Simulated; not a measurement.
# Ta3W2: a closer look at a trial structure, part 2 of 4

The task, for Ta3W2: see whether it has a gap, which orbitals make up the states near it and how charge is shared, tighten the relaxation, test it by its phonons and get its elastic tensor.

DFT PBE, scalar-relativistic, plane waves, PAW.

## Step 3: Tight relaxation for the response runs, on the response runs' mesh and smearing

Contents of input.yaml:

```yaml
crystal:
  lattice:
    - [0.0, 2.3267739811, 11.4202138628]
    - [1.6248485652, 0.0, 11.4202138628]
    - [1.6248485652, 2.3267739811, 0.0]
  atoms:
    - { symbol: Ta, position: [0.0, 0.0, 0.0] }
    - { symbol: Ta, position: [0.1976366674, 0.1976366674, 0.8023633326] }
    - { symbol: Ta, position: [0.8023633326, 0.8023633326, 0.1976366674] }
    - { symbol: W, position: [0.5990141727, 0.5990141727, 0.4009858273] }
    - { symbol: W, position: [0.4009858273, 0.4009858273, 0.5990141727] }
basis:
  ecutwfc: 420
kpoints:
  mp_grid: { grid: [14, 14, 14] }
hamiltonian:
  xc: pbe
scf:
  occupations: { method: fermi_dirac, width: 0.15 }
output:
  forces: true
  stress: true
  eigenvalues: true
relax:
  adjacent_minimum: "off"
  f_tol: 0.001
  max_steps: 60
  cell: { stress_tol: 0.01 }
```

Started as:

```sh
$ dft run input.yaml --threads 4 --pin off --max-ram 8192MiB --backend cpu --events-out ev --progress --plain --runs-dir out
```

Standard output:

```text
Warning: RAYON_NUM_THREADS=4 ignored (pool sized by the plan → 4); use --threads N
basis.fft_grid_basis auto: the FFT boxes are laid along the combinations [[1, -1, 0], [0, 1, 0], [0, 0, 1]] of the cell's own vectors, 2.838, 11.535 and 2.838 Å long. The dense box has 20×80×20 points. Along the cell's own vectors, as sized, it would have 80×80×20, 4.00 times as many. basis.fft_grid_basis: typed keeps the cell's own vectors: state it where this run's energies or levels are differenced outside the engine with another run's, or held beside a run that keeps those vectors.
band count auto-derived: 42 (N_el = 67.0; filled up to band 34; 41 by the electrons, moments and atoms)
Engine: dft, x86_64-unknown-linux-gnu
Pseudopotentials: kind: paw
Pseudopotential: Ta, paw, valence charge 13, recommended cutoff 420 eV (normal), Ta.paw
Pseudopotential: W, paw, valence charge 14, recommended cutoff 420 eV (normal), W.paw
Functional definition: PBE
  parameter kappa = 0.804
  parameter beta = 0.06672455060314922
  exchange = pbe_x(kappa = kappa, mu = beta*pi^2/3)
  correlation = pbe_c(beta = beta)
Crystal: 5 atoms, lattice volume = 86.352 Å³
Basis set: ecut = 420 eV, 1689 PW (Γ), FFT grids on a1−a2, a2, a3, exchange–correlation on 40×160×40 points (8 copies of the dense FFT grid, shifted against one another)
Bands: 42, of which v1, the nominal top of the filled ones, is band 34 counted from 1 (33 counted from 0)
Symmetry: 8 space group operations
Space group: Fmmm (ITA 69), of the structure as read, at distance tolerance 4.4e-5 Å
k-points: 428 of 2744
Non-local potential: Ta, projectors of the file, l = 0: 3, l = 1: 2, l = 2: 2, l = 3: 1
Non-local potential: W, projectors of the file, l = 0: 3, l = 1: 2, l = 2: 2, l = 3: 1
PAW form: soft (Blöchl's): semilocal exchange-correlation on the pseudo side does not see the compensation charge
PAW one-centre angular grid: Ta, 590 points (default); XC on 64 Gauss nodes
PAW one-centre angular grid: W, 590 points (default); XC on 64 Gauss nodes
Initial density: superposition of atomic densities (neutral atoms: chi_scale 0, normalization atom), corrected by the library's trained network
Initial wavefunctions: pseudopotential atomic-orbital guess
Functional: x = pbe(κ = 0.804, μ = 0.2195149727645171), c = pbe(β = 0.06672455060314922)
SCF iter   1: F=—  HF=-50566.796584 eV  |F-HF|=—  |Δ(HF+E_count)|=         —  Δρ=4.54e-3  dr2=7.45e-2  ethr=1.77e-3  ⟨swp⟩=4.4  Hψ=66674  notcnv=0
preconditioner: auto → Kerker (q_TF=auto, 2.615 Å⁻¹)  [metal: Δε(μ)=0.001 eV  Ē_g=4.981 eV  σ=0.150 eV  W_gap=0.00  n_scr=24 (ndim 8)  ℏωp=20.8 eV  f_vac=0.000  D(μ)=4.33/eV (n_scr^D=44)]
SCF iter   2: F=—  HF=-50566.790273 eV  |F-HF|=—  |Δ(HF+E_count)|=   6.31e-3  Δρ=1.93e-3  dr2=7.08e-3  ethr=1.11e-4  ⟨swp⟩=1.0  Hψ=21400  notcnv=0
SCF iter   3: F=—  HF=-50566.789432 eV  |F-HF|=—  |Δ(HF+E_count)|=   8.41e-4  Δρ=8.07e-4  dr2=1.16e-3  ethr=1.06e-5  ⟨swp⟩=1.0  Hψ=17984  notcnv=0
SCF iter   4: F=—  HF=-50566.789221 eV  |F-HF|=—  |Δ(HF+E_count)|=   2.12e-4  Δρ=1.52e-4  dr2=4.24e-5  ethr=1.73e-6  ⟨swp⟩=2.0  Hψ=23076  notcnv=0
SCF iter   5: F=—  HF=-50566.789196 eV  |F-HF|=—  |Δ(HF+E_count)|=   2.47e-5  Δρ=4.68e-5  dr2=2.46e-6  ethr=6.33e-8  ⟨swp⟩=2.0  Hψ=22989  notcnv=0
SCF iter   6: F=—  HF=-50566.789196 eV  |F-HF|=—  |Δ(HF+E_count)|=   3.17e-7  Δρ=1.02e-5  dr2=2.46e-7  ethr=3.68e-9  ⟨swp⟩=2.0  Hψ=23859  notcnv=0
SCF iter   7: F=-50566.789196 eV  HF=-50566.789196 eV  |F-HF|=5.18e-9  |Δ(HF+E_count)|=   1.94e-8  Δρ=1.75e-6  dr2=6.27e-9  ethr=1.49e-10  ⟨swp⟩=5.2  Hψ=60996  notcnv=0
SCF 1 converged in 7 iterations: F = -50566.789196 eV  dr2 = 6.27e-9
relax step   1: F+E_penalty+E_count = -50566.78919568 eV  Δ(F+E_penalty+E_count) = +0.000e0 eV  max|allowed force component| = 5.636e-3 eV/Å  Δτ_max = 0.0000 Å  P = +0.478 GPa  Ω = 86.352 Å³  (7 SCF iters, dr2 threshold 1.00e-7 eV, accepted)
Crystal: 5 atoms, lattice volume = 87.145 Å³
Basis set: ecut = 420 eV, 1709 PW (Γ), FFT grids on a1−a2, a2, a3, exchange–correlation on 40×160×40 points (8 copies of the dense FFT grid, shifted against one another)
Initial density: handed on by an earlier stage of this run
Initial wavefunctions: those handed on with the density
iter 1 solved again at ethr=1.13e-4 eV; its pass at ethr=3.10e-3 eV (dr2=7.57e-2 eV) is discarded
SCF iter   1: F=—  HF=-50566.789145 eV  |F-HF|=—  |Δ(HF+E_count)|=         —  Δρ=2.29e-3  dr2=7.55e-2  ethr=1.13e-4  ⟨swp⟩=1.0  Hψ=77128  notcnv=0
preconditioner: auto → Kerker (q_TF=auto, 2.611 Å⁻¹)  [metal: Δε(μ)=0.005 eV  Ē_g=4.943 eV  σ=0.150 eV  W_gap=0.01  n_scr=24 (ndim 8)  ℏωp=20.7 eV  f_vac=0.000  D(μ)=4.40/eV (n_scr^D=44)]
SCF iter   2: F=—  HF=-50566.786569 eV  |F-HF|=—  |Δ(HF+E_count)|=   2.58e-3  Δρ=7.31e-4  dr2=5.13e-3  ethr=1.13e-4  ⟨swp⟩=1.0  Hψ=17980  notcnv=0
SCF iter   3: F=—  HF=-50566.786297 eV  |F-HF|=—  |Δ(HF+E_count)|=   2.72e-4  Δρ=3.36e-4  dr2=4.96e-4  ethr=7.65e-6  ⟨swp⟩=1.0  Hψ=17976  notcnv=0
SCF iter   4: F=—  HF=-50566.786219 eV  |F-HF|=—  |Δ(HF+E_count)|=   7.74e-5  Δρ=9.68e-5  dr2=1.84e-5  ethr=7.41e-7  ⟨swp⟩=2.1  Hψ=20244  notcnv=0
SCF iter   5: F=—  HF=-50566.786216 eV  |F-HF|=—  |Δ(HF+E_count)|=   3.07e-6  Δρ=2.90e-5  dr2=8.43e-7  ethr=2.75e-8  ⟨swp⟩=2.0  Hψ=23185  notcnv=0
SCF iter   6: F=-50566.786216 eV  HF=-50566.786216 eV  |F-HF|=2.05e-7  |Δ(HF+E_count)|=   1.25e-7  Δρ=6.27e-6  dr2=2.14e-7  ethr=7.46e-10  ⟨swp⟩=5.9  Hψ=67162  notcnv=0
SCF 2 converged in 6 iterations: F = -50566.786216 eV  dr2 = 2.14e-7
relax step   2: F+E_penalty+E_count = -50566.78621575 eV  Δ(F+E_penalty+E_count) = +2.980e-3 eV  max|allowed force component| = 1.847e-2 eV/Å  Δτ_max = 0.0028 Å  P = -1.623 GPa  Ω = 87.145 Å³  energy of the carried Pulay correction = -3.062e-4 eV  (6 SCF iters, dr2 threshold 5.00e-7 eV, rejected (line search))
Crystal: 5 atoms, lattice volume = 86.551 Å³
iter 1 solved again at ethr=6.60e-5 eV; its pass at ethr=3.10e-3 eV (dr2=4.42e-2 eV) is discarded
SCF iter   1: F=—  HF=-50566.791389 eV  |F-HF|=—  |Δ(HF+E_count)|=         —  Δρ=1.76e-3  dr2=4.43e-2  ethr=6.60e-5  ⟨swp⟩=1.0  Hψ=65824  notcnv=0
preconditioner: auto → Kerker (q_TF=auto, 2.614 Å⁻¹)  [metal: Δε(μ)=0.005 eV  Ē_g=4.977 eV  σ=0.150 eV  W_gap=0.01  n_scr=24 (ndim 8)  ℏωp=20.7 eV  f_vac=0.000  D(μ)=4.36/eV (n_scr^D=44)]
SCF iter   2: F=—  HF=-50566.789861 eV  |F-HF|=—  |Δ(HF+E_count)|=   1.53e-3  Δρ=5.16e-4  dr2=3.13e-3  ethr=6.60e-5  ⟨swp⟩=1.0  Hψ=17980  notcnv=0
SCF iter   3: F=—  HF=-50566.789709 eV  |F-HF|=—  |Δ(HF+E_count)|=   1.52e-4  Δρ=2.44e-4  dr2=2.75e-4  ethr=4.67e-6  ⟨swp⟩=1.0  Hψ=17976  notcnv=0
SCF iter   4: F=—  HF=-50566.789676 eV  |F-HF|=—  |Δ(HF+E_count)|=   3.33e-5  Δρ=6.45e-5  dr2=9.88e-6  ethr=4.10e-7  ⟨swp⟩=2.3  Hψ=21633  notcnv=0
SCF iter   5: F=—  HF=-50566.789657 eV  |F-HF|=—  |Δ(HF+E_count)|=   1.96e-5  Δρ=2.00e-5  dr2=4.50e-7  ethr=1.47e-8  ⟨swp⟩=2.0  Hψ=22879  notcnv=0
SCF iter   6: F=—  HF=-50566.789657 eV  |F-HF|=—  |Δ(HF+E_count)|=   1.59e-8  Δρ=3.18e-6  dr2=3.39e-8  ethr=6.72e-10  ⟨swp⟩=2.0  Hψ=23592  notcnv=0
SCF iter   7: F=—  HF=-50566.789657 eV  |F-HF|=—  |Δ(HF+E_count)|=   1.14e-9  Δρ=8.88e-7  dr2=1.87e-9  ethr=5.06e-11  ⟨swp⟩=1.4  Hψ=18293  notcnv=0
SCF iter   8: F=—  HF=-50566.789657 eV  |F-HF|=—  |Δ(HF+E_count)|=  1.02e-10  Δρ=1.61e-7  dr2=7.26e-11  ethr=2.80e-12  ⟨swp⟩=1.5  Hψ=19083  notcnv=0
SCF iter   9: F=-50566.789657 eV  HF=-50566.789657 eV  |F-HF|=7.28e-12  |Δ(HF+E_count)|=  1.46e-11  Δρ=2.34e-8  dr2=1.54e-12  ethr=1.00e-12  ⟨swp⟩=5.3  Hψ=80380  notcnv=0
SCF 3 converged in 9 iterations: F = -50566.789657 eV  dr2 = 1.54e-12
relax step   3: F+E_penalty+E_count = -50566.78965651 eV  Δ(F+E_penalty+E_count) = -4.608e-4 eV  max|allowed force component| = 6.118e-3 eV/Å  Δτ_max = 0.0004 Å  P = -0.067 GPa  Ω = 86.551 Å³  energy of the carried Pulay correction = -7.706e-5 eV  (9 SCF iters, accepted)
Crystal: 5 atoms, lattice volume = 86.546 Å³
iter 1 solved again at ethr=1.55e-7 eV; its pass at ethr=3.10e-3 eV (dr2=1.04e-4 eV) is discarded
SCF iter   1: F=—  HF=-50566.789730 eV  |F-HF|=—  |Δ(HF+E_count)|=         —  Δρ=1.67e-4  dr2=1.09e-4  ethr=1.55e-7  ⟨swp⟩=2.0  Hψ=77714  notcnv=0
preconditioner: auto → Kerker (q_TF=auto, 2.614 Å⁻¹)  [metal: Δε(μ)=0.007 eV  Ē_g=4.977 eV  σ=0.150 eV  W_gap=0.01  n_scr=24 (ndim 8)  ℏωp=20.7 eV  f_vac=0.000  D(μ)=4.36/eV (n_scr^D=44)]
SCF iter   2: F=—  HF=-50566.789727 eV  |F-HF|=—  |Δ(HF+E_count)|=   2.98e-6  Δρ=7.26e-5  dr2=7.82e-6  ethr=1.55e-7  ⟨swp⟩=1.1  Hψ=18059  notcnv=0
SCF iter   3: F=—  HF=-50566.789701 eV  |F-HF|=—  |Δ(HF+E_count)|=   2.62e-5  Δρ=3.08e-5  dr2=1.81e-6  ethr=1.17e-8  ⟨swp⟩=1.3  Hψ=18194  notcnv=0
SCF iter   4: F=-50566.789701 eV  HF=-50566.789701 eV  |F-HF|=6.49e-8  |Δ(HF+E_count)|=   3.07e-7  Δρ=7.73e-6  dr2=8.28e-8  ethr=1.34e-10  ⟨swp⟩=4.1  Hψ=67646  notcnv=0
SCF 4 converged in 4 iterations: F = -50566.789701 eV  dr2 = 8.28e-8
relax step   4: F+E_penalty+E_count = -50566.78970082 eV  Δ(F+E_penalty+E_count) = -4.431e-5 eV  max|allowed force component| = 3.809e-3 eV/Å  Δτ_max = 0.0002 Å  P = -0.059 GPa  Ω = 86.546 Å³  energy of the carried Pulay correction = -7.506e-5 eV  (4 SCF iters, dr2 threshold 8.98e-8 eV, accepted)
Crystal: 5 atoms, lattice volume = 86.520 Å³
iter 1 solved again at ethr=6.52e-7 eV; its pass at ethr=3.10e-3 eV (dr2=4.37e-4 eV) is discarded
SCF iter   1: F=—  HF=-50566.789770 eV  |F-HF|=—  |Δ(HF+E_count)|=         —  Δρ=2.51e-4  dr2=4.43e-4  ethr=6.52e-7  ⟨swp⟩=2.5  Hψ=77965  notcnv=0
preconditioner: auto → Kerker (q_TF=auto, 2.614 Å⁻¹)  [metal: Δε(μ)=0.008 eV  Ē_g=4.978 eV  σ=0.150 eV  W_gap=0.01  n_scr=24 (ndim 8)  ℏωp=20.7 eV  f_vac=0.000  D(μ)=4.36/eV (n_scr^D=44)]
SCF iter   2: F=—  HF=-50566.789752 eV  |F-HF|=—  |Δ(HF+E_count)|=   1.82e-5  Δρ=9.39e-5  dr2=2.82e-5  ethr=6.52e-7  ⟨swp⟩=1.0  Hψ=17992  notcnv=0
SCF iter   3: F=—  HF=-50566.789726 eV  |F-HF|=—  |Δ(HF+E_count)|=   2.63e-5  Δρ=4.32e-5  dr2=5.73e-6  ethr=4.21e-8  ⟨swp⟩=1.1  Hψ=18049  notcnv=0
SCF iter   4: F=—  HF=-50566.789725 eV  |F-HF|=—  |Δ(HF+E_count)|=   7.69e-7  Δρ=1.43e-5  dr2=3.06e-7  ethr=8.56e-9  ⟨swp⟩=2.0  Hψ=21485  notcnv=0
SCF iter   5: F=-50566.789725 eV  HF=-50566.789725 eV  |F-HF|=7.57e-9  |Δ(HF+E_count)|=   7.08e-8  Δρ=3.93e-6  dr2=1.35e-8  ethr=4.67e-11  ⟨swp⟩=5.3  Hψ=61022  notcnv=0
SCF 5 converged in 5 iterations: F = -50566.789725 eV  dr2 = 1.35e-8
relax step   5: F+E_penalty+E_count = -50566.78972521 eV  Δ(F+E_penalty+E_count) = -2.438e-5 eV  max|allowed force component| = 9.424e-4 eV/Å  Δτ_max = 0.0004 Å  P = +0.002 GPa  Ω = 86.520 Å³  energy of the carried Pulay correction = -6.517e-5 eV  (5 SCF iters, dr2 threshold 3.13e-8 eV, accepted)
Crystal: 5 atoms, lattice volume = 86.521 Å³
iter 1 solved again at ethr=7.43e-9 eV; its pass at ethr=3.10e-3 eV (dr2=4.98e-6 eV) is discarded
SCF iter   1: F=—  HF=-50566.789748 eV  |F-HF|=—  |Δ(HF+E_count)|=         —  Δρ=4.54e-5  dr2=5.12e-6  ethr=7.43e-9  ⟨swp⟩=2.4  Hψ=78140  notcnv=0
preconditioner: auto → Kerker (q_TF=auto, 2.614 Å⁻¹)  [metal: Δε(μ)=0.007 eV  Ē_g=4.978 eV  σ=0.150 eV  W_gap=0.01  n_scr=24 (ndim 8)  ℏωp=20.7 eV  f_vac=0.000  D(μ)=4.36/eV (n_scr^D=44)]
SCF iter   2: F=—  HF=-50566.789729 eV  |F-HF|=—  |Δ(HF+E_count)|=   1.94e-5  Δρ=2.25e-5  dr2=3.53e-7  ethr=7.43e-9  ⟨swp⟩=1.2  Hψ=18113  notcnv=0
SCF iter   3: F=—  HF=-50566.789729 eV  |F-HF|=—  |Δ(HF+E_count)|=   3.24e-8  Δρ=9.51e-6  dr2=8.60e-8  ethr=5.27e-10  ⟨swp⟩=1.3  Hψ=18269  notcnv=0
SCF iter   4: F=—  HF=-50566.789729 eV  |F-HF|=—  |Δ(HF+E_count)|=   7.25e-9  Δρ=2.01e-6  dr2=5.74e-9  ethr=1.28e-10  ⟨swp⟩=2.0  Hψ=21862  notcnv=0
SCF iter   5: F=-50566.789729 eV  HF=-50566.789729 eV  |F-HF|=1.02e-10  |Δ(HF+E_count)|=  8.00e-10  Δρ=6.19e-7  dr2=2.30e-10  ethr=5.84e-12  ⟨swp⟩=4.0  Hψ=54171  notcnv=0
SCF 6 converged in 5 iterations: F = -50566.789729 eV  dr2 = 2.30e-10
relax step   6: F+E_penalty+E_count = -50566.78972866 eV  Δ(F+E_penalty+E_count) = -3.457e-6 eV  max|allowed force component| = 7.396e-5 eV/Å  Δτ_max = 0.0001 Å  P = +0.000 GPa  Ω = 86.521 Å³  energy of the carried Pulay correction = -6.555e-5 eV  (5 SCF iters, dr2 threshold 3.91e-9 eV, accepted)
Initial wavefunctions: pseudopotential atomic-orbital guess (no wavefunctions were taken with the density)
iter 1 solved again at ethr=3.97e-9 eV; its pass at ethr=3.10e-3 eV (dr2=2.66e-6 eV) is discarded
SCF iter   1: F=—  HF=-50566.789804 eV  |F-HF|=—  |Δ(HF+E_count)|=         —  Δρ=7.49e-5  dr2=1.04e-7  ethr=3.97e-9  ⟨swp⟩=4.1  Hψ=123904  notcnv=0
SCF iter   2: F=—  HF=-50566.789791 eV  |F-HF|=—  |Δ(HF+E_count)|=   1.28e-5  Δρ=3.81e-5  dr2=2.69e-8  ethr=1.55e-10  ⟨swp⟩=1.2  Hψ=18203  notcnv=0
SCF iter   3: F=—  HF=-50566.789793 eV  |F-HF|=—  |Δ(HF+E_count)|=   2.14e-6  Δρ=2.97e-7  dr2=8.61e-11  ethr=4.02e-11  ⟨swp⟩=1.0  Hψ=17976  notcnv=0
SCF iter   4: F=—  HF=-50566.789793 eV  |F-HF|=—  |Δ(HF+E_count)|=  1.46e-11  Δρ=1.31e-7  dr2=5.05e-12  ethr=1.00e-12  ⟨swp⟩=1.3  Hψ=18373  notcnv=0
SCF iter   5: F=-50566.789793 eV  HF=-50566.789793 eV  |F-HF|=7.28e-12  |Δ(HF+E_count)|=    0.00e0  Δρ=3.04e-8  dr2=7.04e-13  ethr=1.00e-12  ⟨swp⟩=6.0  Hψ=72334  notcnv=0
SCF 7 converged in 5 iterations: F = -50566.789793 eV  dr2 = 7.04e-13
relax step   7: F+E_penalty+E_count = -50566.78979309 eV  Δ(F+E_penalty+E_count) = -6.443e-5 eV  max|allowed force component| = 8.285e-5 eV/Å  Δτ_max = 0.0000 Å  P = +0.001 GPa  Ω = 86.521 Å³  stress off target by 1.39e-3 GPa  SCF on the basis re-selected at this cell (its energy is not comparable with the rows above)  (5 SCF iters)
basis re-selected at this cell: Δ(F+E_penalty+E_count) = -6.443e-5 eV, ΔP = +0.000 GPa vs the last step (what re-selecting the basis moved, of the pressure what is left beyond the Pulay correction that the steps carried, after the strain that the cell walked since its last selection, with what the two solves' SCF thresholds leave and, on support functions, any second-order correction that the steps lacked; it is no measure of the basis error at this ecutwfc). This SCF's stress stands 1.39e-3 GPa from its target on what of the cell is left free (relax.cell.stress_tol is 1.00e-2 GPa) and its largest allowed force component is 8.28e-5 eV/Å (relax.f_tol is 1.00e-3 eV/Å): within both
SCF converged after 5 iterations
Free energy (F): -50566.789793 eV
Harris-Foulkes:  -50566.789793 eV  (|F-HF|=7.28e-12)
Internal energy: -50566.466405 eV  (E = F + TS)
E sigma→0 (E₀):  -50566.628099 eV
Entropy (-TS):   -0.323388 eV (-64.678 meV/atom)
Fermi energy:    19.693226 eV
--- Per-component energies (eV) ---
  E_band       = -496.269097
  E_kinetic    = 1996.255321
  E_local      = -2938.503951  (includes V_loc(G=0)·N_el)
  E_nonlocal   = 46.534189
  E_hartree    = 1038.950296
  E_xc         = -1188.707793
  E_vxc        = -1089.042076  (∫ρ·V_xc dr)
  E_paw        = -42315.229001  (= ΣΔE_a)
  E_vpaw       = -589.413502  (= ΣTr[D̂ρ^β])
  E_aug_tail   = 0.000314  (compensation charges beyond the density's cutoff)
  E_ewald      = -7205.765781
  E_smearing   = -0.323388  (= −TS)
  E_closure    = 0.000000  (closes the sum)
  Σ components = -50566.789793   (vs F -50566.789793, Δ=0.00e0)
--- Forces (eV/Å), atoms counted from 1 ---
  atom   1  Ta     0.00000000     0.00000000     0.00000000
  atom   2  Ta    -0.00000000    -0.00000000    -0.00008285
  atom   3  Ta     0.00000000     0.00000000     0.00008285
  atom   4  W      0.00000000     0.00000000     0.00002905
  atom   5  W     -0.00000000    -0.00000000    -0.00002905
  max |Σ_I F_I| component: 3.39e-21 eV/Å
--- Stress (GPa, compression-positive) ---
        0.001388       0.000000       0.000000
        0.000000      -0.000488      -0.000000
        0.000000      -0.000000       0.000780
  P = ⅓ Tr σ = 0.0006 GPa (0.006 kbar)
--- Band table (eV; the first three rows and the last of 428) ---
  k-point 0: bands = ["-53.7065", "-53.7063", "-47.3836", "-47.3704", "-47.3211", "-18.0320", "-17.9971", "-17.6901", "-17.6866", "-17.5329", "-17.5328", "-14.2090", "-13.9660", "-13.6628", "-13.5883", "-13.5549", "-13.4327", "-13.3684", "-13.3208", "-13.3193", "11.3784", "12.8725", "13.2138", "14.7557", "14.9461", "17.5811", "17.7879", "19.0699", "19.2396", "19.3374", "19.5062", "19.6508", "19.8175", "20.1172", "20.1788", "20.3413", "20.9588", "21.7252", "22.1646", "22.3675", "22.4740", "22.5568"]
  k-point 1: bands = ["-53.7043", "-53.7041", "-47.3804", "-47.3666", "-47.3185", "-18.0258", "-17.9933", "-17.7092", "-17.7070", "-17.5512", "-17.5511", "-14.2000", "-13.9605", "-13.6849", "-13.5911", "-13.5806", "-13.4605", "-13.3931", "-13.3461", "-13.3421", "11.5538", "12.9954", "13.3912", "14.9241", "15.1177", "17.6050", "17.8084", "19.0472", "19.0988", "19.2925", "19.3171", "19.5843", "19.8050", "19.8521", "20.1216", "20.1961", "21.3079", "21.6314", "22.1899", "22.3540", "22.4931", "22.5326"]
  k-point 2: bands = ["-53.6982", "-53.6980", "-47.3713", "-47.3557", "-47.3112", "-18.0084", "-17.9828", "-17.7813", "-17.7797", "-17.5844", "-17.5840", "-14.1758", "-13.9462", "-13.7598", "-13.6789", "-13.6049", "-13.5679", "-13.4348", "-13.3960", "-13.3723", "12.0582", "13.3446", "13.8572", "15.3862", "15.5859", "17.6362", "17.8281", "18.7406", "18.8897", "18.9733", "19.1407", "19.2433", "19.4395", "19.5999", "19.7458", "20.6303", "21.5496", "21.9029", "22.1564", "22.2834", "22.4727", "22.9049"]
  k-point 427: bands = ["-53.7065", "-53.7063", "-47.3836", "-47.3705", "-47.3211", "-18.0340", "-17.9951", "-17.6901", "-17.6866", "-17.5329", "-17.5328", "-14.2172", "-13.9512", "-13.6694", "-13.5892", "-13.5537", "-13.4329", "-13.3684", "-13.3208", "-13.3193", "11.7342", "11.9399", "14.2558", "14.4256", "14.8839", "17.5166", "17.9198", "18.7802", "18.8901", "19.5079", "19.7094", "19.7595", "19.8614", "19.8962", "19.9160", "20.3240", "21.2390", "21.9801", "22.1093", "22.4840", "22.5466", "23.1544"]
--- Relaxed structure (6 steps of the walk, 5 accepted, 1 SCFs on fresh bases) ---
  F+E_penalty+E_count = -50566.78979309 eV   max|allowed force component| = 8.285e-5 eV/Å   (the final SCF, on the basis selected at the relaxed cell)
  cell:  # Å, volume = 86.5209 Å³
    - [4.0176246940550976e-33, 2.3237222243736215, 11.452061691376134]
    - [1.6256361907097667, 9.36432738815191e-19, 11.452061691376134]
    - [1.6256361907097667, 2.3237222243736215, 1.9079041407646578e-19]
  atoms:
    - { symbol: Ta, position: [8.010319193885546e-22, 8.010319193885505e-22, -8.010319193885505e-22] }
    - { symbol: Ta, position: [0.1976449428295413, 0.1976449428295414, 0.8023550571704586] }
    - { symbol: Ta, position: [0.8023550571704585, 0.8023550571704587, 0.19764494282954137] }
    - { symbol: W, position: [0.599001239250289, 0.5990012392502893, 0.40099876074971086] }
    - { symbol: W, position: [0.40099876074971075, 0.40099876074971086, 0.5990012392502893] }
```

Run time: 3.9 min. Hardware: 4 threads of AMD EPYC (Zen 3), shared host; peak memory 1.3 GiB.

Step by step:

```csv
step,energy from step 1 (eV/cell),largest force component (eV/Å),pressure (GPa),volume (Å³)
1,0.0000,0.0056,0.48,86.35
2,0.0030,0.0185,-1.62,87.14
3,-0.0005,0.0061,-0.07,86.55
4,-0.0005,0.0038,-0.06,86.55
5,-0.0005,0.0009,0.00,86.52
6,-0.0005,0.0001,0.00,86.52
7,-0.0006,0.0001,0.00,86.52
```

Step 1 is the start. Step 7 repeats the geometry before it on a plane-wave basis chosen anew for that cell, so its energy need not be comparable with the rows above. Step 2 was tried and not accepted.

Lengths and angles in the start's conventional setting:

|  | before | after | change |
| --- | --- | --- | --- |
| a (Å) | 3.250 | 3.251 | 0.0 % |
| b (Å) | 4.654 | 4.647 | -0.1 % |
| c (Å) | 22.840 | 22.904 | +0.3 % |
| volume (Å³/atom) | 17.27 | 17.30 | +0.2 % |
| shortest distance (Å) | 2.777 | 2.783 | +0.2 % |
| space group (0.01 Å) | Fmmm | Fmmm | same |

Forces and stress were held to the start's 8 operations: a distortion of lower symmetry was not tested.

(Continued in part 3 of 4.)
